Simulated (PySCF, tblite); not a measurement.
# C3H10BFSi, a cluster of ions as drawn: infrared bands, interaction energy, NMR shifts and K edges, part 2 of 3

tblite 0.8.0 and PySCF 2.14.0. Atoms count from 0, parts from 1.

## Step 5: Nuclear shieldings: PBE0/pcSseg-1

The job: settings as JSON, then the geometry in Å.

```
{"job": {"kind": "nmr", "xc": "PBE0", "basis": "pcSseg-1"}, "charge": 0, "multiplicity": 1, "parts": [{"atoms": "0-10", "charge": 1, "multiplicity": 1}, {"atoms": "11-15", "charge": -1, "multiplicity": 1}]}
C      1.162398    -0.415120    -0.354499
C      0.234448     0.415597    -0.811670
Si    -1.512426     0.587015    -0.131610
C     -1.666989    -0.307576     1.564231
F     -1.361677    -1.648093     1.436368
H      2.144451    -0.482666    -0.797898
H      0.980702    -1.071450     0.480358
H      0.480937     1.040474    -1.663205
H     -1.843503     1.997389     0.121621
H     -2.682215    -0.262763     1.966296
H     -0.980958     0.091020     2.316728
B     -3.619769    -0.640310    -2.228354
H     -3.054591    -0.231460    -3.168393
H     -4.543157    -0.044087    -1.825392
H     -3.507954    -1.769986    -1.948940
H     -2.495444    -0.030863    -1.069544
```

Level: GIAO PBE0/pcSseg-1 NMR shielding, non-relativistic, gas phase.

Output:

```text
coarse grid: 13256 points
cycle   1  E = -533.8852066144  dE =  1.297e-01  |g| = 5.181e-01  |ddm| = 3.317e+00
cycle   2  E = -533.8602598666  dE =  2.495e-02  |g| = 6.823e-01  |ddm| = 9.454e-01
cycle   3  E = -533.9433442883  dE = -8.308e-02  |g| = 6.963e-02  |ddm| = 5.429e-01
cycle   4  E = -533.9441772667  dE = -8.330e-04  |g| = 2.670e-02  |ddm| = 6.627e-02
cycle   5  E = -533.9443354238  dE = -1.582e-04  |g| = 5.592e-03  |ddm| = 2.484e-02
cycle   6  E = -533.9443423977  dE = -6.974e-06  |g| = 2.122e-03  |ddm| = 6.252e-03
final grid: 122088 points
cycle   7  E = -533.9863487286  dE = -3.607e-05  |g| = 8.148e-03  |ddm| = 2.264e-02
cycle   8  E = -533.9863384844  dE =  1.024e-05  |g| = 1.076e-02  |ddm| = 1.468e-02
cycle   9  E = -533.9863648615  dE = -2.638e-05  |g| = 1.477e-03  |ddm| = 8.056e-03
cycle  10  E = -533.9863653443  dE = -4.827e-07  |g| = 3.544e-04  |ddm| = 1.272e-03
cycle  11  E = -533.9863653763  dE = -3.199e-08  |g| = 1.052e-04  |ddm| = 3.842e-04
cycle  12  E = -533.9863653783  dE = -2.058e-09  |g| = 3.371e-05  |ddm| = 8.799e-05
cycle  13  E = -533.9863653786  dE = -2.212e-10  |g| = 4.843e-06  |ddm| = 3.469e-05
converged SCF energy = -533.9863653786

GIAO shielding tensors (ppm)
atom      isotropic    diamagn.    paramagn.     s11        s22        s33       span
  0 C       37.686     256.315    -218.629    -89.699     34.368    168.390    258.088
  1 C       51.819     261.402    -209.583    -61.859     41.167    176.150    238.009
  2 Si     378.822     881.443    -502.622    338.434    393.326    404.705     66.271
  3 C      107.255     248.204    -140.949     58.745     83.936    179.085    120.340
  4 F      471.562     475.633      -4.072    408.407    488.585    517.693    109.286
  5 H       24.955      30.565      -5.611     22.034     24.608     28.222      6.188
  6 H       25.060      33.377      -8.316     22.120     23.736     29.325      7.205
  7 H       25.359      31.774      -6.414     24.115     24.590     27.374      3.259
  8 H       27.130      29.611      -2.481     24.612     24.936     31.842      7.231
  9 H       26.468      28.065      -1.597     22.479     26.035     30.891      8.412
 10 H       26.440      30.643      -4.203     22.729     25.989     30.601      7.872
 11 B       55.831     190.025    -134.194      6.991      7.812    152.691    145.700
 12 H       25.954      29.399      -3.444     20.325     25.902     31.636     11.310
 13 H       25.936      29.118      -3.183     20.274     26.083     31.450     11.176
 14 H       25.839      29.495      -3.656     20.140     25.813     31.564     11.424
 15 H       32.390      35.001      -2.611     29.351     30.350     37.468      8.116

== part 1 alone, relaxed ==
coarse grid: 9688 points
cycle   1  E = -506.4149971035  dE =  6.154e-01  |g| = 5.366e-01  |ddm| = 2.873e+00
cycle   2  E = -506.3155913627  dE =  9.941e-02  |g| = 8.689e-01  |ddm| = 1.181e+00
cycle   3  E = -506.4821181734  dE = -1.665e-01  |g| = 7.575e-02  |ddm| = 7.404e-01
cycle   4  E = -506.4833348103  dE = -1.217e-03  |g| = 4.014e-02  |ddm| = 8.735e-02
cycle   5  E = -506.4837081988  dE = -3.734e-04  |g| = 1.262e-02  |ddm| = 3.472e-02
cycle   6  E = -506.4837460009  dE = -3.780e-05  |g| = 3.509e-03  |ddm| = 1.302e-02
cycle   7  E = -506.4837489384  dE = -2.937e-06  |g| = 9.741e-04  |ddm| = 3.234e-03
final grid: 89392 points
cycle   8  E = -506.5199027595  dE = -2.144e-05  |g| = 6.488e-03  |ddm| = 1.528e-02
cycle   9  E = -506.5198960390  dE =  6.721e-06  |g| = 8.412e-03  |ddm| = 9.928e-03
cycle  10  E = -506.5199131577  dE = -1.712e-05  |g| = 9.250e-04  |ddm| = 6.046e-03
cycle  11  E = -506.5199133448  dE = -1.871e-07  |g| = 3.135e-04  |ddm| = 9.858e-04
cycle  12  E = -506.5199133686  dE = -2.382e-08  |g| = 8.439e-05  |ddm| = 2.378e-04
cycle  13  E = -506.5199133698  dE = -1.244e-09  |g| = 2.608e-05  |ddm| = 7.039e-05
cycle  14  E = -506.5199133700  dE = -1.561e-10  |g| = 5.195e-06  |ddm| = 2.958e-05
converged SCF energy = -506.5199133700

GIAO shielding tensors (ppm)
atom      isotropic    diamagn.    paramagn.     s11        s22        s33       span
  0 C       -2.379     253.748    -256.127   -134.489    -44.063    171.415    305.904
  1 C       44.873     262.181    -217.308    -58.119     26.100    166.637    224.756
  2 Si      40.679     880.132    -839.453   -201.914    -13.342    337.292    539.205
  3 C       89.769     248.977    -159.209     60.798     69.847    138.661     77.862
  4 F      457.047     474.312     -17.266    390.961    487.641    492.538    101.577
  5 H       22.687      26.982      -4.295     18.969     23.052     26.039      7.070
  6 H       22.864      30.620      -7.756     19.277     22.111     27.205      7.928
  7 H       23.694      28.382      -4.687     22.674     22.791     25.617      2.943
  8 H       23.531      26.933      -3.402     21.655     22.570     26.369      4.714
  9 H       25.027      26.843      -1.816     21.750     23.884     29.447      7.697
 10 H       25.029      26.830      -1.801     21.753     23.886     29.447      7.694

== part 2 alone, relaxed ==
coarse grid: 3568 points
cycle   1  E = -27.1222007091  dE = -2.469e-01  |g| = 4.112e-01  |ddm| = 1.550e+00
cycle   2  E = -27.1337145395  dE = -1.151e-02  |g| = 3.976e-01  |ddm| = 1.060e+00
cycle   3  E = -27.1948409769  dE = -6.113e-02  |g| = 3.134e-03  |ddm| = 4.754e-01
cycle   4  E = -27.1948447639  dE = -3.787e-06  |g| = 2.398e-04  |ddm| = 6.855e-03
final grid: 32696 points
cycle   5  E = -27.2012371349  dE = -7.903e-06  |g| = 2.433e-03  |ddm| = 9.116e-03
cycle   6  E = -27.2012372776  dE = -1.427e-07  |g| = 2.264e-03  |ddm| = 4.532e-03
cycle   7  E = -27.2012390568  dE = -1.779e-06  |g| = 5.532e-05  |ddm| = 2.335e-03
cycle   8  E = -27.2012390581  dE = -1.260e-09  |g| = 2.853e-06  |ddm| = 8.670e-05
cycle   9  E = -27.2012390581  dE = -3.844e-12  |g| = 7.834e-07  |ddm| = 7.703e-06
converged SCF energy = -27.2012390581

GIAO shielding tensors (ppm)
atom      isotropic    diamagn.    paramagn.     s11        s22        s33       span
  0 B      154.881     188.337     -33.455    154.866    154.878    154.899      0.033
  1 H       32.091      30.459       1.632     30.798     30.799     34.675      3.877
  2 H       32.091      30.458       1.633     30.798     30.799     34.675      3.877
  3 H       32.090      30.458       1.632     30.797     30.799     34.674      3.877
  4 H       32.089      30.457       1.632     30.797     30.797     34.673      3.877
```

It took 55 s on 1 thread of Intel Xeon Platinum 8259CL at 2.50GHz, shared host; peak memory 0.83 GiB.

Shifts follow as δ = σ(reference) − σ, with reference shieldings (ppm) from runs at the same level and on the same kind of geometry: 1H TMS 31.72, 13C TMS 186.9, 29Si TMS 349.2, 19F CFCl3 170.9, 11B BF3·OEt2 100.1. The references are single molecules in the gas phase, so shifts against H2O, NH3, PH3, H3PO4 or CFCl3 are not on the usual liquid scales and can be off by tens of ppm. Each atom is listed at this fixed geometry, with no averaging over motion; a spectrum would average atoms that exchange fast.

```tsv
atoms	σ (ppm)	δ (ppm)
C0	37.7	149.2
C1	51.8	135.1
C3	107.3	79.7
H5	24.95	6.76
H6	25.06	6.66
H7	25.36	6.36
H14	25.84	5.88
H13	25.94	5.78
H12	25.95	5.76
H10	26.44	5.28
H9	26.47	5.25
H8	27.13	4.59
H15	32.39	-0.67
Si2	378.8	-29.7
F4	471.6	-300.6
B11	55.8	44.2
```

The run also stored atomic charges by several schemes (e):

```tsv
atoms	Mulliken	IAO	Hirshfeld	ESP fit
C0	-0.14	-0.26	-0.07	-0.28
C1	-0.50	-0.43	-0.14	-0.34
Si2	0.86	0.86	0.40	0.53
C3	-0.16	-0.23	-0.06	-0.14
F4	-0.34	-0.32	-0.12	-0.20
B11	-0.04	-0.21	0.04	0.23
```

Mayer bond orders: C0–C1 1.99, C1–Si2 0.93, Si2–C3 0.91, C3–F4 0.84.

## Step 6: K-edge absorption: BHandHLYP/def2-SVPD+aug-pcX-1+pcseg-1

Same as in step 5 but for these lines:

```diff
@@ -1,2 +1,2 @@
-{"job": {"kind": "nmr", "xc": "PBE0", "basis": "pcSseg-1"}, "charge": 0, "multiplicity": 1, "parts": [{"atoms": "0-10", "charge": 1, "multiplicity": 1}, {"atoms": "11-15", "charge": -1, "multiplicity": 1}]}
+{"job": {"kind": "xas", "xc": "BHandHLYP", "basis": {"default": "aug-pcX-1", "H": "pcseg-1", "Si": "def2-SVPD"}}, "charge": 0, "multiplicity": 1, "parts": [{"atoms": "0-10", "charge": 1, "multiplicity": 1}, {"atoms": "11-15", "charge": -1, "multiplicity": 1}]}
 C      1.162398    -0.415120    -0.354499
```

Method: core-valence-separated TDA BHandHLYP/aug-pcX-1 H:pcseg-1 Si:def2-SVPD, K edges, non-relativistic, gas phase.

Output:

```text
coarse grid: 13256 points
cycle   1  E = -534.0748131501  dE =  1.507e-01  |g| = 4.999e-01  |ddm| = 3.890e+00
cycle   2  E = -534.0891741080  dE = -1.436e-02  |g| = 5.254e-01  |ddm| = 8.204e-01
cycle   3  E = -534.1322949792  dE = -4.312e-02  |g| = 5.801e-02  |ddm| = 3.231e-01
cycle   4  E = -534.1328617925  dE = -5.668e-04  |g| = 2.111e-02  |ddm| = 8.318e-02
cycle   5  E = -534.1329772306  dE = -1.154e-04  |g| = 4.668e-03  |ddm| = 2.967e-02
cycle   6  E = -534.1329825587  dE = -5.328e-06  |g| = 9.410e-04  |ddm| = 5.800e-03
final grid: 122088 points
cycle   7  E = -534.1858666431  dE = -6.876e-05  |g| = 3.551e-03  |ddm| = 2.722e-02
cycle   8  E = -534.1858669629  dE = -3.198e-07  |g| = 3.266e-03  |ddm| = 6.068e-03
cycle   9  E = -534.1858689674  dE = -2.005e-06  |g| = 4.261e-04  |ddm| = 2.408e-03
cycle  10  E = -534.1858689876  dE = -2.019e-08  |g| = 1.979e-04  |ddm| = 3.769e-04
cycle  11  E = -534.1858689958  dE = -8.187e-09  |g| = 1.980e-05  |ddm| = 1.708e-04
cycle  12  E = -534.1858689959  dE = -1.232e-10  |g| = 8.531e-06  |ddm| = 4.384e-05
converged SCF energy = -534.1858689959

B K edge
   eV          f      from atoms
  185.289   0.08745   B11
  190.445   0.00426   B11
  190.647   0.00335   B11
  190.852   0.00320   B11
  190.894   0.00648   B11
  191.360   0.00450   B11
  191.453   0.00564   B11
  191.695   0.00468   B11

C K edge
   eV          f      from atoms
  282.075   0.06232   C0
  282.241   0.05325   C1
  285.570   0.01371   C1
  285.743   0.01073   C1
  285.965   0.04781   C3
  286.085   0.00762   C0
  286.328   0.00649   C1
  286.496   0.01614   C1
  286.623   0.01422   C0
  286.836   0.01228   C0
  287.278   0.00190   C0
  287.318   0.00737   C3
  287.321   0.00111   C1
  287.377   0.00199   C1
  287.467   0.00613   C0
  287.474   0.00083   C3

F K edge
   eV          f      from atoms
  684.627   0.02820   F4
  686.044   0.00021   F4
  686.310   0.00619   F4
  686.934   0.00060   F4
  687.361   0.00102   F4
  687.612   0.00289   F4
  687.702   0.00283   F4
  687.917   0.00155   F4

== part 1 alone, relaxed ==
coarse grid: 9688 points
cycle   1  E = -506.5713678115  dE =  6.382e-01  |g| = 5.388e-01  |ddm| = 3.320e+00
cycle   2  E = -506.5837836711  dE = -1.242e-02  |g| = 5.931e-01  |ddm| = 1.094e+00
cycle   3  E = -506.6455103352  dE = -6.173e-02  |g| = 6.545e-02  |ddm| = 4.502e-01
cycle   4  E = -506.6462818967  dE = -7.716e-04  |g| = 1.688e-02  |ddm| = 1.089e-01
cycle   5  E = -506.6463575926  dE = -7.570e-05  |g| = 3.931e-03  |ddm| = 2.803e-02
cycle   6  E = -506.6463615173  dE = -3.925e-06  |g| = 1.672e-03  |ddm| = 5.048e-03
final grid: 89392 points
cycle   7  E = -506.6916462351  dE = -5.389e-05  |g| = 3.773e-03  |ddm| = 2.030e-02
cycle   8  E = -506.6916462945  dE = -5.943e-08  |g| = 3.671e-03  |ddm| = 5.437e-03
cycle   9  E = -506.6916490154  dE = -2.721e-06  |g| = 2.878e-04  |ddm| = 2.620e-03
cycle  10  E = -506.6916490239  dE = -8.523e-09  |g| = 1.691e-04  |ddm| = 2.784e-04
cycle  11  E = -506.6916490299  dE = -6.033e-09  |g| = 2.192e-05  |ddm| = 1.383e-04
cycle  12  E = -506.6916490301  dE = -1.677e-10  |g| = 7.078e-06  |ddm| = 3.892e-05
converged SCF energy = -506.6916490301

C K edge
   eV          f      from atoms
  280.904   0.06798   C0
  282.268   0.00318   C1
  283.496   0.05906   C1
  284.542   0.00207   C3
  284.946   0.03368   C1
  285.710   0.00830   C0
  286.071   0.04749   C3
  286.868   0.00414   C1
  287.093   0.00546   C0
  287.164   0.03286   C3
  287.357   0.01420   C1
  287.871   0.00637   C0
  288.165   0.00421   C1
  288.623   0.01264   C0
  288.773   0.01285   C0
  288.799   0.00363   C1

F K edge
   eV          f      from atoms
  683.090   0.00004   F4
  684.329   0.03212   F4
  686.265   0.00389   F4
  686.987   0.00034   F4
  687.736   0.00200   F4
  688.423   0.00154   F4
  688.661   0.00108   F4
  688.670   0.00345   F4

== part 2 alone, relaxed ==
coarse grid: 3568 points
cycle   1  E = -27.1704270589  dE = -2.859e-01  |g| = 3.334e-01  |ddm| = 1.568e+00
cycle   2  E = -27.1972207016  dE = -2.679e-02  |g| = 2.482e-01  |ddm| = 8.770e-01
cycle   3  E = -27.2196536832  dE = -2.243e-02  |g| = 6.659e-03  |ddm| = 2.906e-01
cycle   4  E = -27.2196759018  dE = -2.222e-05  |g| = 6.444e-04  |ddm| = 1.486e-02
cycle   5  E = -27.2196761292  dE = -2.275e-07  |g| = 5.992e-05  |ddm| = 1.840e-03
final grid: 32696 points
cycle   6  E = -27.2271989306  dE = -1.176e-05  |g| = 8.141e-04  |ddm| = 5.112e-03
cycle   7  E = -27.2271989815  dE = -5.094e-08  |g| = 2.868e-04  |ddm| = 8.193e-04
cycle   8  E = -27.2271990041  dE = -2.254e-08  |g| = 1.078e-04  |ddm| = 4.331e-04
cycle   9  E = -27.2271990082  dE = -4.178e-09  |g| = 5.703e-06  |ddm| = 1.108e-04
cycle  10  E = -27.2271990083  dE = -1.875e-11  |g| = 6.619e-07  |ddm| = 1.559e-05
converged SCF energy = -27.2271990083

B K edge
   eV          f      from atoms
  186.832   0.00750   B0
  186.833   0.00750   B0
  186.833   0.00750   B0
  186.945   0.00000   B0
  189.620   0.01673   B0
  189.621   0.01672   B0
  189.622   0.01671   B0
  190.944   0.00000   B0
```

Run time: 61 s. Hardware: 1 thread of Intel Xeon Platinum 8259CL at 2.50GHz, shared host; peak memory 0.93 GiB.

## Step 7: Interaction energy: PBE0-D4/def2-SVPD

Same as in step 6 but for these lines:

```diff
@@ -1,2 +1,2 @@
-{"job": {"kind": "xas", "xc": "BHandHLYP", "basis": {"default": "aug-pcX-1", "H": "pcseg-1", "Si": "def2-SVPD"}}, "charge": 0, "multiplicity": 1, "parts": [{"atoms": "0-10", "charge": 1, "multiplicity": 1}, {"atoms": "11-15", "charge": -1, "multiplicity": 1}]}
+{"job": {"kind": "inter", "xc": "PBE0", "basis": "def2-SVPD", "disp": "d4"}, "charge": 0, "multiplicity": 1, "parts": [{"atoms": "0-10", "charge": 1, "multiplicity": 1}, {"atoms": "11-15", "charge": -1, "multiplicity": 1}]}
 C      1.162398    -0.415120    -0.354499
```

With the program's defaults for keys left out, this is: PBE0-D4/def2-SVPD interaction energy, counterpoise and uncorrected, gas phase.

Output:

```text
part 1, own basis, geometry of the cluster
coarse grid: 9688 points
cycle   1  E = -506.1349039087  dE =  6.145e-01  |g| = 5.188e-01  |ddm| = 4.146e+00
cycle   2  E = -505.9047609272  dE =  2.301e-01  |g| = 1.030e+00  |ddm| = 1.951e+00
cycle   3  E = -506.2072426655  dE = -3.025e-01  |g| = 1.254e-01  |ddm| = 1.379e+00
cycle   4  E = -506.2116708533  dE = -4.428e-03  |g| = 6.223e-02  |ddm| = 2.307e-01
cycle   5  E = -506.2125285033  dE = -8.577e-04  |g| = 1.425e-02  |ddm| = 7.618e-02
cycle   6  E = -506.2125721385  dE = -4.364e-05  |g| = 5.488e-03  |ddm| = 2.456e-02
cycle   7  E = -506.2125808138  dE = -8.675e-06  |g| = 1.758e-03  |ddm| = 8.773e-03
final grid: 89392 points
cycle   8  E = -506.2797592579  dE = -2.050e-05  |g| = 6.887e-03  |ddm| = 6.402e-02
cycle   9  E = -506.2797457941  dE =  1.346e-05  |g| = 9.946e-03  |ddm| = 1.739e-02
cycle  10  E = -506.2797713305  dE = -2.554e-05  |g| = 1.027e-03  |ddm| = 1.132e-02
cycle  11  E = -506.2797716460  dE = -3.155e-07  |g| = 3.157e-04  |ddm| = 1.782e-03
cycle  12  E = -506.2797716705  dE = -2.455e-08  |g| = 9.172e-05  |ddm| = 3.759e-04
cycle  13  E = -506.2797716722  dE = -1.679e-09  |g| = 3.609e-05  |ddm| = 1.269e-04
cycle  14  E = -506.2797716726  dE = -4.061e-10  |g| = 9.318e-06  |ddm| = 7.654e-05
converged SCF energy = -506.2797716726

part 2, own basis, geometry of the cluster
coarse grid: 3568 points
cycle   1  E = -27.0786645982  dE = -2.825e-01  |g| = 3.449e-01  |ddm| = 2.000e+00
cycle   2  E = -27.0855572907  dE = -6.893e-03  |g| = 3.436e-01  |ddm| = 1.429e+00
cycle   3  E = -27.1358876463  dE = -5.033e-02  |g| = 1.955e-02  |ddm| = 6.840e-01
cycle   4  E = -27.1360640739  dE = -1.764e-04  |g| = 8.070e-03  |ddm| = 4.666e-02
cycle   5  E = -27.1360971882  dE = -3.311e-05  |g| = 3.574e-04  |ddm| = 1.767e-02
cycle   6  E = -27.1360972451  dE = -5.691e-08  |g| = 2.161e-05  |ddm| = 1.587e-03
final grid: 32696 points
cycle   7  E = -27.1420323415  dE = -1.337e-05  |g| = 2.548e-03  |ddm| = 5.686e-02
cycle   8  E = -27.1420321431  dE =  1.984e-07  |g| = 2.513e-03  |ddm| = 8.758e-03
cycle   9  E = -27.1420346453  dE = -2.502e-06  |g| = 1.695e-04  |ddm| = 4.392e-03
cycle  10  E = -27.1420346606  dE = -1.532e-08  |g| = 2.329e-05  |ddm| = 3.743e-04
cycle  11  E = -27.1420346609  dE = -2.835e-10  |g| = 5.050e-06  |ddm| = 7.535e-05
converged SCF energy = -27.1420346609

part 1, own basis, relaxed alone
coarse grid: 9688 points
cycle   1  E = -506.1860689992  dE =  5.745e-01  |g| = 4.933e-01  |ddm| = 4.134e+00
cycle   2  E = -506.0969321703  dE =  8.914e-02  |g| = 8.005e-01  |ddm| = 1.628e+00
cycle   3  E = -506.2486196869  dE = -1.517e-01  |g| = 7.147e-02  |ddm| = 9.432e-01
cycle   4  E = -506.2497290315  dE = -1.109e-03  |g| = 3.206e-02  |ddm| = 1.487e-01
cycle   5  E = -506.2499526129  dE = -2.236e-04  |g| = 1.317e-02  |ddm| = 4.847e-02
cycle   6  E = -506.2499990026  dE = -4.639e-05  |g| = 2.764e-03  |ddm| = 1.982e-02
cycle   7  E = -506.2500010191  dE = -2.016e-06  |g| = 6.511e-04  |ddm| = 4.169e-03
final grid: 89392 points
cycle   8  E = -506.3168454749  dE = -1.803e-05  |g| = 6.521e-03  |ddm| = 6.033e-02
cycle   9  E = -506.3168386009  dE =  6.874e-06  |g| = 8.485e-03  |ddm| = 1.631e-02
cycle  10  E = -506.3168562799  dE = -1.768e-05  |g| = 7.894e-04  |ddm| = 9.497e-03
cycle  11  E = -506.3168564225  dE = -1.426e-07  |g| = 2.358e-04  |ddm| = 1.162e-03
cycle  12  E = -506.3168564355  dE = -1.297e-08  |g| = 7.230e-05  |ddm| = 3.043e-04
cycle  13  E = -506.3168564365  dE = -1.043e-09  |g| = 2.524e-05  |ddm| = 1.018e-04
cycle  14  E = -506.3168564367  dE = -1.768e-10  |g| = 5.289e-06  |ddm| = 5.036e-05
converged SCF energy = -506.3168564367

part 2, own basis, relaxed alone
coarse grid: 3568 points
cycle   1  E = -27.1088121467  dE = -2.537e-01  |g| = 3.943e-01  |ddm| = 1.978e+00
cycle   2  E = -27.1167676551  dE = -7.956e-03  |g| = 3.934e-01  |ddm| = 1.638e+00
cycle   3  E = -27.1795906254  dE = -6.282e-02  |g| = 2.307e-03  |ddm| = 8.186e-01
cycle   4  E = -27.1795937409  dE = -3.115e-06  |g| = 3.633e-04  |ddm| = 1.464e-02
final grid: 32696 points
cycle   5  E = -27.1860140970  dE = -8.933e-06  |g| = 2.035e-03  |ddm| = 4.769e-02
cycle   6  E = -27.1860142014  dE = -1.044e-07  |g| = 1.891e-03  |ddm| = 7.677e-03
cycle   7  E = -27.1860155116  dE = -1.310e-06  |g| = 5.950e-05  |ddm| = 3.800e-03
cycle   8  E = -27.1860155132  dE = -1.592e-09  |g| = 5.140e-06  |ddm| = 1.835e-04
cycle   9  E = -27.1860155132  dE = -1.268e-11  |g| = 1.662e-06  |ddm| = 1.927e-05
converged SCF energy = -27.1860155132

cluster
final grid: 122088 points
cycle   1  E = -533.7299073582  dE = -1.998e-01  |g| = 2.796e-01  |ddm| = 2.287e+00
cycle   2  E = -533.7391365655  dE = -9.229e-03  |g| = 2.582e-01  |ddm| = 1.083e+00
cycle   3  E = -533.7644809623  dE = -2.534e-02  |g| = 3.223e-02  |ddm| = 5.662e-01
cycle   4  E = -533.7645968154  dE = -1.159e-04  |g| = 2.445e-02  |ddm| = 6.954e-02
cycle   5  E = -533.7647431220  dE = -1.463e-04  |g| = 5.280e-03  |ddm| = 3.362e-02
cycle   6  E = -533.7647502419  dE = -7.120e-06  |g| = 1.884e-03  |ddm| = 9.099e-03
cycle   7  E = -533.7647510362  dE = -7.943e-07  |g| = 4.666e-04  |ddm| = 2.279e-03
cycle   8  E = -533.7647510844  dE = -4.824e-08  |g| = 1.193e-04  |ddm| = 8.038e-04
cycle   9  E = -533.7647510880  dE = -3.525e-09  |g| = 2.591e-05  |ddm| = 1.905e-04
cycle  10  E = -533.7647510881  dE = -1.828e-10  |g| = 5.514e-06  |ddm| = 5.151e-05
converged SCF energy = -533.7647510881

part 1 in the basis of the cluster
final grid: 122088 points
cycle   1  E = -506.2808634675  dE = -1.095e-03  |g| = 2.520e-03  |ddm| = 1.274e+00
cycle   2  E = -506.2808648406  dE = -1.373e-06  |g| = 7.663e-04  |ddm| = 4.955e-02
cycle   3  E = -506.2808647900  dE =  5.062e-08  |g| = 8.709e-04  |ddm| = 3.676e-03
cycle   4  E = -506.2808649961  dE = -2.062e-07  |g| = 1.185e-04  |ddm| = 1.154e-03
cycle   5  E = -506.2808649998  dE = -3.647e-09  |g| = 3.879e-05  |ddm| = 2.411e-04
cycle   6  E = -506.2808650002  dE = -3.987e-10  |g| = 1.028e-05  |ddm| = 8.666e-05
converged SCF energy = -506.2808650002

part 2 in the basis of the cluster
final grid: 122088 points
cycle   1  E = -27.1453658140  dE = -3.358e-03  |g| = 1.091e-02  |ddm| = 1.121e+00
cycle   2  E = -27.1454730756  dE = -1.073e-04  |g| = 4.848e-03  |ddm| = 1.461e-01
cycle   3  E = -27.1454842902  dE = -1.121e-05  |g| = 2.472e-03  |ddm| = 4.536e-02
cycle   4  E = -27.1454869452  dE = -2.655e-06  |g| = 5.422e-04  |ddm| = 1.211e-02
cycle   5  E = -27.1454871103  dE = -1.650e-07  |g| = 4.253e-05  |ddm| = 2.426e-03
cycle   6  E = -27.1454871118  dE = -1.558e-09  |g| = 8.093e-06  |ddm| = 6.551e-04
cycle   7  E = -27.1454871119  dE = -4.084e-11  |g| = 5.409e-07  |ddm| = 1.029e-04
converged SCF energy = -27.1454871119

Interaction energy (kcal/mol)
  counterpoise     -213.371
  uncorrected      -216.242
  dispersion part    -1.022
  deformation        50.501
  binding          -162.870

Decomposition of the uncorrected value (kcal/mol)
  electrostatic    -192.072
  Pauli             124.100
  orbital          -147.247
  dispersion         -1.022

Charge of each part in the cluster: 0.578 -0.578
```

Run time: 85 s. Hardware: 1 thread of Intel Xeon Platinum 8259CL at 2.50GHz, shared host; peak memory 0.65 GiB.

Counterpoise interaction energy: -213.4 kcal/mol.

At this geometry H15 has moved to Si2 of another part (1.49 Å), so this energy is mostly that of cutting a chemical bond between strained fragments, not an intermolecular interaction.

[end of part 2 of 3]
